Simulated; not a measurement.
# H on a two-dimensional sheet of HfO₂ of the 1T type: a line through a two-coordinate scan, part 2 of 3

One line of a two-coordinate grid on H on a two-dimensional sheet of HfO₂ of the 1T type (3 atoms of substrate and one adsorbate in a 1 × 1 cell): position of H4 along the long diagonal of the hexagonal surface cell, from above O2 is varied, at height of H4 above the plane of O2 = 1.65 Å.

DFT PBE+D3(BJ), scalar-relativistic, plane waves, PAW. The steps go on from the part before.

### 7 Grid point (2.50 Å, 1.65 Å)

The input, input.yaml:

```yaml
crystal:
  lattice:
    - [3.2429183338, 0.0, 0.0]
    - [-1.6214591669, 2.8084496594, 0.0]
    - [0.0, 0.0, 18.9470812416]
  atoms:
    - { symbol: Hf, position: [0.0, 0.0, 0.2624964002] }
    - { symbol: O, position: [0.3333333333, 0.6666666667, 0.3138784896] }
    - { symbol: O, position: [0.6666666667, 0.3333333333, 0.2111143109] }
    - { symbol: H, position: [0.7777777778, 0.2222222222, 0.4009631428], spin: 1.0 }
basis:
  ecutwfc: 420
kpoints:
  mp_grid: { grid: [9, 9, 1] }
hamiltonian:
  xc: pbe
  pseudopotentials: { kind: paw, paw: { folder: soft_1 } }
  dispersion: d3bj
scf:
  occupations: { method: gaussian, width: 0.05 }
output:
  forces: true
  eigenvalues: true
  populations: true
magnetization:
  spin_polarized: true
efield:
  axis: 3
  dipole_correction: true
  ramp_width: 0.04
```

The run is started by

```sh
dft run input.yaml --threads 1 --pin off --max-ram 3072MiB --backend cpu --events-out ev --progress --plain --runs-dir out
```

The log of the run:

```text
Warning: RAYON_NUM_THREADS=1 ignored (pool sized by the plan → 1); use --threads N
Engine: dft, aarch64-unknown-linux-gnu
Pseudopotentials: kind: paw
Pseudopotential: Hf, paw, valence charge 26, recommended cutoff 420 eV (normal), <dir>
Pseudopotential: O, paw, valence charge 6, recommended cutoff 420 eV (normal), <dir>
Pseudopotential: H, paw, valence charge 1, recommended cutoff 420 eV (normal), <dir>
Functional definition: PBE
  parameter kappa = 0.804
  parameter beta = 0.06672455060314922
  exchange = pbe_x(kappa = kappa, mu = beta*pi^2/3)
  correlation = pbe_c(beta = beta)
Crystal: 4 atoms, lattice volume = 172.562 Å³
Basis set: ecut = 420 eV, 3435 PW (Γ), exchange–correlation on 48×48×256 points (8 copies of the dense FFT grid, shifted against one another)
Bands: 24, of which v1, the nominal top of the filled ones, is band 20 counted from 1 (19 counted from 0)
Symmetry: 2 space group operations
k-points: 25 of 81 (time reversal used)
Non-local potential: Hf, projectors of the file, l = 0: 3, l = 1: 2, l = 2: 2, l = 3: 3
Non-local potential: O, projectors of the file, l = 0: 2, l = 1: 2, l = 2: 1
Non-local potential: H, projectors of the file, l = 0: 2, l = 1: 1
PAW form: soft (Blöchl's): semilocal exchange-correlation on the pseudo side does not see the compensation charge
PAW one-centre angular grid: Hf, 590 points (default); XC on 64 Gauss nodes
PAW one-centre angular grid: O, 110 points (default); XC on 64 Gauss nodes
PAW one-centre angular grid: H, 110 points (default); XC on 64 Gauss nodes
Initial density: superposition of atomic densities (neutral atoms: chi_scale 0, normalization atom)
Starting moments: Σ|m| = 1 μB on 1 of 4 sites
Initial wavefunctions: pseudopotential atomic-orbital guess
Functional: x = pbe(κ = 0.804, μ = 0.2195149727645171), c = pbe(β = 0.06672455060314922)
SCF iter   1: F=—  HF=-16879.724736 eV  |F-HF|=—  |Δ(HF+E_count)|=         —  Δρ=4.58e-2 (↑4.58e-2 ↓4.39e-2)  dr2=1.47e1  dr2_m=1.02e-2  M=1.000 μB ∫|m|=1.002 μB  β_m=1.00  ethr=3.10e-3  p=-0.000 e·Å  D=-8.72e-7 V/Å  ΔV_dip=0.00 eV  dr2_dipole=4.88e-4  V_vac-E_F(+/−)=6.64/6.64 eV  ⟨swp⟩=6.1  Hψ=5297  notcnv=0
efield: sawtooth ramp at fractional position 0.7860 (placed from the atoms, in the widest stretch of the axis that holds none; the zero of the levels goes with the place), width 0.0400; the density the first Hamiltonian is built on has a dipole p = -0.000 e·Å; the dipole correction subtracts the counter field D = -8.72e-7 V/Å, which shifts the + side's vacuum level by +0.00 eV against the − side's; the planar-averaged density in the ramp window peaks in size at 2.0e-6 e/Å³
preconditioner: auto → none  [insulator: Δε(μ)=2.026 eV  Ē_g=17.594 eV  σ=0.050 eV  W_gap=1.00  n_scr=12 (ndim 8)  ℏωp=17.2 eV  f_vac=0.682  D(μ)=0.00/eV (n_scr^D=0)  ε∞_Penn≈2.0]
SCF iter   2: F=—  HF=-16875.792788 eV  |F-HF|=—  |Δ(HF+E_count)|=    3.93e0  Δρ=1.16e-2 (↑1.16e-2 ↓1.15e-2)  dr2=5.27e-1  dr2_m=3.51e-3  M=1.000 μB ∫|m|=1.007 μB  β_m=1.00  ethr=3.10e-3  p=0.009 e·Å  D=9.59e-3 V/Å  ΔV_dip=-0.18 eV  dr2_dipole=5.97e-4  V_vac-E_F(+/−)=5.75/5.93 eV  ⟨swp⟩=3.5  Hψ=3114  notcnv=0  defer=25  κ⁻¹=1.0e0(r=1)
SCF iter   3: F=—  HF=-16875.717775 eV  |F-HF|=—  |Δ(HF+E_count)|=   7.50e-2  Δρ=7.99e-3 (↑7.99e-3 ↓7.81e-3)  dr2=2.12e-1  dr2_m=1.55e-3  M=1.000 μB ∫|m|=1.010 μB  β_m=1.00  ethr=1.35e-3  p=-0.001 e·Å  D=-1.26e-3 V/Å  ΔV_dip=0.02 eV  dr2_dipole=2.59e-4  V_vac-E_F(+/−)=5.58/5.56 eV  ⟨swp⟩=2.2  Hψ=1852  notcnv=0  defer=25  κ⁻¹=5.9e-3(r=2)
SCF iter   4: F=—  HF=-16875.705675 eV  |F-HF|=—  |Δ(HF+E_count)|=   1.21e-2  Δρ=1.95e-3 (↑1.95e-3 ↓1.89e-3)  dr2=1.45e-2  dr2_m=1.19e-4  M=1.000 μB ∫|m|=1.012 μB  β_m=1.00  ethr=5.43e-4  p=-0.018 e·Å  D=-1.84e-2 V/Å  ΔV_dip=0.35 eV  dr2_dipole=7.07e-5  V_vac-E_F(+/−)=5.40/5.05 eV  ⟨swp⟩=3.0  Hψ=2587  notcnv=0  defer=25  κ⁻¹=4.2e-4(r=3)
SCF iter   5: F=—  HF=-16875.706326 eV  |F-HF|=—  |Δ(HF+E_count)|=   6.51e-4  Δρ=8.24e-4 (↑7.93e-4 ↓8.24e-4)  dr2=3.32e-3  dr2_m=9.66e-6  M=1.000 μB ∫|m|=1.013 μB  β_m=1.20  ethr=3.72e-5  p=-0.024 e·Å  D=-2.50e-2 V/Å  ΔV_dip=0.47 eV  dr2_dipole=1.20e-4  V_vac-E_F(+/−)=5.43/4.96 eV  ⟨swp⟩=2.3  Hψ=2063  notcnv=0  defer=25
Mixer restart at iter 5: flushing history
spin-set hold released at iteration 5 (site moments contracting): the magnetisation degrees of freedom join the quasi-Newton model from the next iteration; the mixer history was flushed
SCF iter   6: F=—  HF=-16875.706750 eV  |F-HF|=—  |Δ(HF+E_count)|=   4.24e-4  Δρ=5.42e-4 (↑5.42e-4 ↓5.33e-4)  dr2=1.44e-3  dr2_m=6.99e-7  M=1.000 μB ∫|m|=1.013 μB  β_m=1.20  ethr=8.51e-6  p=-0.019 e·Å  D=-2.02e-2 V/Å  ΔV_dip=0.38 eV  dr2_dipole=5.50e-5  V_vac-E_F(+/−)=5.41/5.03 eV  ⟨swp⟩=2.0  Hψ=1645  notcnv=0  defer=25  κ⁻¹=1.0e0(r=1)
density mixer auto → broyden: gapped, with few screened modes (density of states about μ 0.01 of a free-electron gas's, 12 screened modes)
SCF iter   7: F=—  HF=-16875.707103 eV  |F-HF|=—  |Δ(HF+E_count)|=   3.52e-4  Δρ=3.79e-4 (↑3.72e-4 ↓3.79e-4)  dr2=5.57e-4  dr2_m=3.79e-7  M=1.000 μB ∫|m|=1.013 μB  β_m=1.20  ethr=3.70e-6  p=-0.022 e·Å  D=-2.26e-2 V/Å  ΔV_dip=0.43 eV  dr2_dipole=1.79e-6  V_vac-E_F(+/−)=5.42/4.99 eV  ⟨swp⟩=2.0  Hψ=1433  notcnv=0  defer=25  κ⁻¹=3.8e-2(r=2)
SCF iter   8: F=—  HF=-16875.707912 eV  |F-HF|=—  |Δ(HF+E_count)|=   8.10e-4  Δρ=9.32e-5 (↑7.76e-5 ↓9.32e-5)  dr2=2.63e-5  dr2_m=6.15e-7  M=1.000 μB ∫|m|=1.014 μB  β_m=1.20  ethr=1.43e-6  p=-0.021 e·Å  D=-2.24e-2 V/Å  ΔV_dip=0.42 eV  dr2_dipole=1.17e-6  V_vac-E_F(+/−)=5.44/5.01 eV  ⟨swp⟩=2.0  Hψ=1619  notcnv=0  defer=25  κ⁻¹=7.4e-3(r=3)
SCF iter   9: F=—  HF=-16875.707928 eV  |F-HF|=—  |Δ(HF+E_count)|=   1.54e-5  Δρ=4.19e-5 (↑3.83e-5 ↓4.19e-5)  dr2=7.15e-6  dr2_m=4.88e-8  M=1.000 μB ∫|m|=1.014 μB  β_m=1.20  ethr=6.73e-8  p=-0.022 e·Å  D=-2.29e-2 V/Å  ΔV_dip=0.43 eV  dr2_dipole=2.00e-7  V_vac-E_F(+/−)=5.44/5.01 eV  ⟨swp⟩=2.2  Hψ=1897  notcnv=0  defer=25  κ⁻¹=8.4e-4(r=4)
SCF iter  10: F=—  HF=-16875.707935 eV  |F-HF|=—  |Δ(HF+E_count)|=   7.66e-6  Δρ=1.17e-5 (↑1.17e-5 ↓1.11e-5)  dr2=4.60e-7  dr2_m=5.56e-9  M=1.000 μB ∫|m|=1.014 μB  β_m=1.20  ethr=1.83e-8  p=-0.022 e·Å  D=-2.33e-2 V/Å  ΔV_dip=0.44 eV  dr2_dipole=2.51e-9  V_vac-E_F(+/−)=5.45/5.01 eV  ⟨swp⟩=2.6  Hψ=2107  notcnv=0  defer=25  κ⁻¹=9.9e-5(r=5)
SCF iter  11: F=—  HF=-16875.707937 eV  |F-HF|=—  |Δ(HF+E_count)|=   1.44e-6  Δρ=5.50e-6 (↑5.50e-6 ↓5.33e-6)  dr2=8.78e-8  dr2_m=1.00e-9  M=1.000 μB ∫|m|=1.014 μB  β_m=1.20  ethr=2.56e-10  p=-0.022 e·Å  D=-2.33e-2 V/Å  ΔV_dip=0.44 eV  dr2_dipole=4.81e-10  V_vac-E_F(+/−)=5.45/5.01 eV  ⟨swp⟩=11.2  Hψ=7187  notcnv=0  κ⁻¹=1.6e-5(r=6)
SCF iter  12: F=-16875.707938 eV  HF=-16875.707937 eV  |F-HF|=1.88e-7  |Δ(HF+E_count)|=   5.28e-7  Δρ=2.72e-6 (↑2.66e-6 ↓2.72e-6)  dr2=1.89e-8  dr2_m=4.53e-10  M=1.000 μB ∫|m|=1.014 μB  ethr=2.25e-10  p=-0.022 e·Å  D=-2.33e-2 V/Å  ΔV_dip=0.44 eV  dr2_dipole=4.06e-11  V_vac-E_F(+/−)=5.45/5.01 eV  ⟨swp⟩=5.4  Hψ=4924  notcnv=0
SCF 1 converged in 12 iterations: F = -16875.707938 eV  dr2 = 1.89e-8
this state was not tested for a lower state beside it, because the mixer in use, unlike msr1, does not test its closes by its own steps (another_mixer; see scf.mixing.algorithm and scf.lower_state_search)
SCF converged after 12 iterations
Magnetization: 1.0000 μB (20.0000 up, 19.0000 down)
Absolute magnetization: 1.0137 μB (∫|ρ↑−ρ↓|, with the PAW one-centre terms)
Spin contamination: 0.0013 ħ² per cell (⟨S²⟩ above its minimum at these occupations)
Per-site moments (μB) at R_I (Å): [(0.00410295966921457, 0.8704910962067782), (0.0678663110252918, 0.8704910965673401), (0.005595707156863038, 0.8704910962067782), (0.7282922614246732, 0.9629030366356691)]
Free energy (F): -16875.707938 eV
Harris-Foulkes:  -16875.707937 eV  (|F-HF|=1.88e-7)
Internal energy: -16875.707938 eV  (E = F + TS)
E sigma→0 (E₀):  -16875.707938 eV
Fermi energy:    -0.946199 eV
Dipole field:    D = -0.023297 V/Å  (p = -0.022217 e·Å, saw-weighted, corrected)
Work function:   Φ+ = 5.4482 eV   Φ− = 5.0068 eV
Levels:          The Fermi level and band energies are counted from a zero that moves with the ramp; work functions are not
--- Per-component energies (eV) ---
  E_band       = -666.654278
  E_kinetic    = 753.566865
  E_local      = -41951.050557  (includes V_loc(G=0)·N_el)
  E_nonlocal   = 169.467405
  E_hartree    = 20480.218552
  E_xc         = -417.251711
  E_vxc        = -447.154219  (∫ρ·V_xc dr)
  E_paw        = -8026.077841  (= ΣΔE_a)
  E_vpaw       = -151.237802  (= ΣTr[D̂ρ^β])
  E_aug_tail   = 0.000756  (compensation charges beyond the density's cutoff)
  E_efield     = 0.000259  (sawtooth field / dipole correction)
  E_vefield    = -0.687939  (∫n·V_field dr)
  E_ewald      = 12115.830763
  E_disp       = -0.412429  (pairwise vdW)
  E_smearing   = -0.000000  (= −TS)
  E_closure    = 0.000000  (closes the sum)
  Σ components = -16875.707938   (vs F -16875.707938, Δ=0.00e0)
--- Forces (eV/Å), atoms counted from 1 ---
  atom   1  Hf    -0.00775829     0.00447925     0.06863185
  atom   2  O      0.02054703    -0.01186283    -0.34975183
  atom   3  O     -0.00906774     0.00523526    -0.00146261
  atom   4  H     -0.00370555     0.00213940     0.28248872
  max |Σ_I F_I| component: 9.39e-5 eV/Å
--- Band table (eV; the first three rows and the last of 50) ---
  k-point 0 ↑: bands = ["-63.9141", "-32.7845", "-32.3234", "-32.3222", "-20.9291", "-19.2182", "-13.7478", "-13.7476", "-13.7468", "-13.7096", "-13.7094", "-13.6255", "-13.5806", "-7.4042", "-7.3895", "-7.3256", "-5.1271", "-4.0632", "-4.0398", "-2.8858", "1.3405", "1.3517", "2.0318", "3.5492"]
  k-point 1 ↑: bands = ["-63.9098", "-32.7645", "-32.4248", "-32.3403", "-20.7414", "-19.3187", "-13.7442", "-13.7422", "-13.7417", "-13.7148", "-13.7103", "-13.6343", "-13.5957", "-7.4377", "-7.2401", "-7.1016", "-5.0157", "-4.4663", "-4.2189", "-2.7876", "1.3300", "1.6273", "2.2883", "3.6492"]
  k-point 2 ↑: bands = ["-63.8991", "-32.7217", "-32.6624", "-32.3851", "-20.3063", "-19.5293", "-13.7389", "-13.7298", "-13.7284", "-13.7190", "-13.7127", "-13.6543", "-13.6270", "-7.3690", "-6.8750", "-6.7067", "-5.6798", "-4.5741", "-4.1431", "-2.7545", "1.2437", "2.2740", "2.5874", "4.0131"]
  k-point 24 ↓: bands = ["-63.8754", "-33.0933", "-32.6078", "-32.4620", "-20.1672", "-19.1171", "-13.7495", "-13.7375", "-13.7197", "-13.7059", "-13.6758", "-13.6753", "-13.6278", "-8.0321", "-6.3470", "-5.7761", "-5.0993", "-4.7538", "-4.2178", "0.9983", "2.2701", "2.6894", "3.3152", "5.7800"]
--- Löwdin populations: 4 sites ---
  site symbol       q [e]    m [muB]
     0     Hf     24.5734     0.0118
     1      O      6.6501     0.0552
     2      O      6.6592     0.0064
     3      H      0.9986     0.9238
  spilling = 0.003042 (of n_electrons = 39.000000)
```

It took 25 s on 1 thread of Arm Neoverse V2, shared host; peak memory 0.46 GiB.

This gives gap on the mesh 2.57 eV; ionisation potential 6.73 eV (top face), 6.29 eV (bottom face); electron affinity 4.17 eV (top face), 3.72 eV (bottom face); dipole along +c -0.022 e·Å per cell.

### 8 Grid point (3.12 Å, 1.65 Å)

input.yaml, as its differences from that of step 7:

```diff
@@ -9,3 +9,3 @@
     - { symbol: O, position: [0.6666666667, 0.3333333333, 0.2111143109] }
-    - { symbol: H, position: [0.7777777778, 0.2222222222, 0.4009631428], spin: 1.0 }
+    - { symbol: H, position: [0.8888888889, 0.1111111111, 0.4009631428], spin: 1.0 }
 basis:
```

The run is started by

```sh
dft run input.yaml --threads 1 --pin off --max-ram 3072MiB --backend cpu --events-out ev --progress --plain --runs-dir out
```

The log of the run:

```text
[... 44 lines left out ...]
SCF 1 converged in 12 iterations: F = -16875.744026 eV  dr2 = 4.15e-8
this state was not tested for a lower state beside it, because the mixer in use, unlike msr1, does not test its closes by its own steps (another_mixer; see scf.mixing.algorithm and scf.lower_state_search)
SCF converged after 12 iterations
Magnetization: 1.0000 μB (20.0000 up, 19.0000 down)
Absolute magnetization: 1.0125 μB (∫|ρ↑−ρ↓|, with the PAW one-centre terms)
Spin contamination: 0.0016 ħ² per cell (⟨S²⟩ above its minimum at these occupations)
Per-site moments (μB) at R_I (Å): [(0.005607857745389192, 0.8704910962067782), (0.08128817342550844, 0.8704910965673401), (0.008063865829461949, 0.8704910962067782), (0.7148293704074851, 0.9629030366666423)]
Free energy (F): -16875.744026 eV
Harris-Foulkes:  -16875.744025 eV  (|F-HF|=3.32e-7)
Internal energy: -16875.744026 eV  (E = F + TS)
E sigma→0 (E₀):  -16875.744026 eV
Fermi energy:    -1.137833 eV
Dipole field:    D = -0.005941 V/Å  (p = -0.005665 e·Å, saw-weighted, corrected)
Work function:   Φ+ = 5.4470 eV   Φ− = 5.3344 eV
Levels:          The Fermi level and band energies are counted from a zero that moves with the ramp; work functions are not
--- Per-component energies (eV) ---
  E_band       = -661.646243
  E_kinetic    = 753.541705
  E_local      = -41958.540327  (includes V_loc(G=0)·N_el)
  E_nonlocal   = 169.472068
  E_hartree    = 20486.225984
  E_xc         = -417.236167
  E_vxc        = -447.139728  (∫ρ·V_xc dr)
  E_paw        = -8026.087191  (= ΣΔE_a)
  E_vpaw       = -151.264952  (= ΣTr[D̂ρ^β])
  E_aug_tail   = 0.000744  (compensation charges beyond the density's cutoff)
  E_efield     = 0.000017  (sawtooth field / dipole correction)
  E_vefield    = -0.175529  (∫n·V_field dr)
  E_ewald      = 12117.290642
  E_disp       = -0.411500  (pairwise vdW)
  E_smearing   = -0.000000  (= −TS)
  E_closure    = 0.000000  (closes the sum)
  Σ components = -16875.744026   (vs F -16875.744026, Δ=0.00e0)
--- Forces (eV/Å), atoms counted from 1 ---
  atom   1  Hf    -0.00144543     0.00083452     0.15341772
  atom   2  O     -0.07349423     0.04243191    -0.31715378
  atom   3  O     -0.00930816     0.00537407     0.00301543
  atom   4  H      0.08424463    -0.04863866     0.16059743
  max |Σ_I F_I| component: 1.23e-4 eV/Å
--- Band table (eV; the first three rows and the last of 50) ---
  k-point 0 ↑: bands = ["-63.7665", "-32.6355", "-32.1799", "-32.1787", "-20.8085", "-19.0960", "-13.6004", "-13.6002", "-13.5988", "-13.5606", "-13.5602", "-13.4798", "-13.4355", "-7.2971", "-7.2780", "-7.2488", "-5.0705", "-3.9407", "-3.9160", "-2.9205", "1.4774", "1.4845", "2.1411", "3.6172"]
  k-point 1 ↑: bands = ["-63.7623", "-32.6154", "-32.2814", "-32.1968", "-20.6210", "-19.1964", "-13.5962", "-13.5947", "-13.5943", "-13.5658", "-13.5611", "-13.4887", "-13.4504", "-7.3470", "-7.1144", "-7.0176", "-4.9687", "-4.3435", "-4.0942", "-2.8255", "1.4693", "1.7628", "2.3985", "3.7282"]
  k-point 2 ↑: bands = ["-63.7515", "-32.5735", "-32.5184", "-32.2416", "-20.1867", "-19.4066", "-13.5906", "-13.5810", "-13.5808", "-13.5714", "-13.5636", "-13.5086", "-13.4815", "-7.2679", "-6.7518", "-6.6032", "-5.6213", "-4.4502", "-4.0459", "-2.8254", "1.3989", "2.4094", "2.7023", "4.1107"]
  k-point 24 ↓: bands = ["-63.7264", "-32.9483", "-32.4535", "-32.3190", "-20.0352", "-18.9837", "-13.5997", "-13.5869", "-13.5707", "-13.5585", "-13.5291", "-13.5286", "-13.4808", "-7.8848", "-6.2164", "-5.6674", "-5.0082", "-4.6229", "-4.0627", "0.9438", "2.1469", "2.8606", "3.4568", "5.8278"]
--- Löwdin populations: 4 sites ---
  site symbol       q [e]    m [muB]
     0     Hf     24.5892     0.0255
     1      O      6.6486     0.0692
     2      O      6.6595     0.0096
     3      H      0.9828     0.8919
  spilling = 0.003076 (of n_electrons = 39.000000)
```

Wall time 24 s (1 thread of Arm Neoverse V2, shared host); peak memory 0.46 GiB.

Read from this run: gap on the mesh 2.56 eV; ionisation potential 6.73 eV (top face), 6.62 eV (bottom face); electron affinity 4.17 eV (top face), 4.05 eV (bottom face); dipole along +c -0.006 e·Å per cell.

### 9 Grid point (3.74 Å, 1.65 Å)

input.yaml, as its differences from that of step 8:

```diff
@@ -9,3 +9,3 @@
     - { symbol: O, position: [0.6666666667, 0.3333333333, 0.2111143109] }
-    - { symbol: H, position: [0.8888888889, 0.1111111111, 0.4009631428], spin: 1.0 }
+    - { symbol: H, position: [1.0, 0.0, 0.4009631428], spin: 1.0 }
 basis:
```

The run is started by

```sh
dft run input.yaml --threads 1 --pin off --max-ram 3072MiB --backend cpu --events-out ev --progress --plain --runs-dir out
```

The log of the run (excerpt; [...] marks lines left out):

```text
[...]
this state was not tested for a lower state beside it, because the mixer in use, unlike msr1, does not test its closes by its own steps (another_mixer; see scf.mixing.algorithm and scf.lower_state_search)
SCF converged after 13 iterations
Magnetization: 1.0000 μB (20.0000 up, 19.0000 down)
Absolute magnetization: 1.0122 μB (∫|ρ↑−ρ↓|, with the PAW one-centre terms)
[...]
  atom   3  O      0.00000000    -0.00000000     0.00572231
  atom   4  H      0.00000000    -0.00000000     0.07121860
[...]
--- Band table (eV; the first three rows and the last of 24) ---
[... band rows left out ...]
[...]
--- Löwdin populations: 4 sites ---
  site symbol       q [e]    m [muB]
     0     Hf     24.5984     0.0292
     1      O      6.6497     0.0730
     2      O      6.6596     0.0111
     3      H      0.9715     0.8823
  spilling = 0.003096 (of n_electrons = 39.000000)
```

Run time: 13 s. Hardware: 1 thread of Arm Neoverse V2, shared host; peak memory 0.4 GiB.

This gives gap on the mesh 2.80 eV; ionisation potential 6.89 eV (top face), 7.07 eV (bottom face); electron affinity 4.09 eV (top face), 4.27 eV (bottom face); dipole along +c 0.009 e·Å per cell.

### 10 Point (4.37 Å, 1.65 Å)

input.yaml, as its differences from that of step 9:

```diff
@@ -9,3 +9,3 @@
     - { symbol: O, position: [0.6666666667, 0.3333333333, 0.2111143109] }
-    - { symbol: H, position: [1.0, 0.0, 0.4009631428], spin: 1.0 }
+    - { symbol: H, position: [1.1111111111, -0.1111111111, 0.4009631428], spin: 1.0 }
 basis:
```

The run is started by

```sh
dft run input.yaml --threads 1 --pin off --max-ram 3072MiB --backend cpu --events-out ev --progress --plain --runs-dir out
```

The log of the run (excerpt; [...] marks lines left out):

```text
Warning: RAYON_NUM_THREADS=1 ignored (pool sized by the plan → 1); use --threads N
[...]
Pseudopotentials: kind: paw
Pseudopotential: Hf, paw, valence charge 26, recommended cutoff 420 eV (normal), <dir>
Pseudopotential: O, paw, valence charge 6, recommended cutoff 420 eV (normal), <dir>
Pseudopotential: H, paw, valence charge 1, recommended cutoff 420 eV (normal), <dir>
Functional definition: PBE
[...]
Crystal: 4 atoms, lattice volume = 172.562 Å³
[...]
  atom   2  O      0.18048820    -0.10420491    -0.36336062
  atom   3  O      0.00960959    -0.00554810     0.00449064
  atom   4  H     -0.17370083     0.10028622     0.18151413
[...]
--- Band table (eV; the first three rows and the last of 50) ---
[... band rows left out ...]
[...]
--- Löwdin populations: 4 sites ---
  site symbol       q [e]    m [muB]
     0     Hf     24.5875     0.0326
     1      O      6.6449     0.0734
     2      O      6.6594     0.0107
     3      H      0.9878     0.8784
  spilling = 0.003086 (of n_electrons = 39.000000)
```

Run time: 24 s. Hardware: 1 thread of Arm Neoverse V2, shared host; peak memory 0.45 GiB.

This gives gap on the mesh 2.40 eV; ionisation potential 6.66 eV (top face), 6.36 eV (bottom face); electron affinity 4.26 eV (top face), 3.96 eV (bottom face); dipole along +c -0.015 e·Å per cell.

(Part 2 of 3 ends here.)
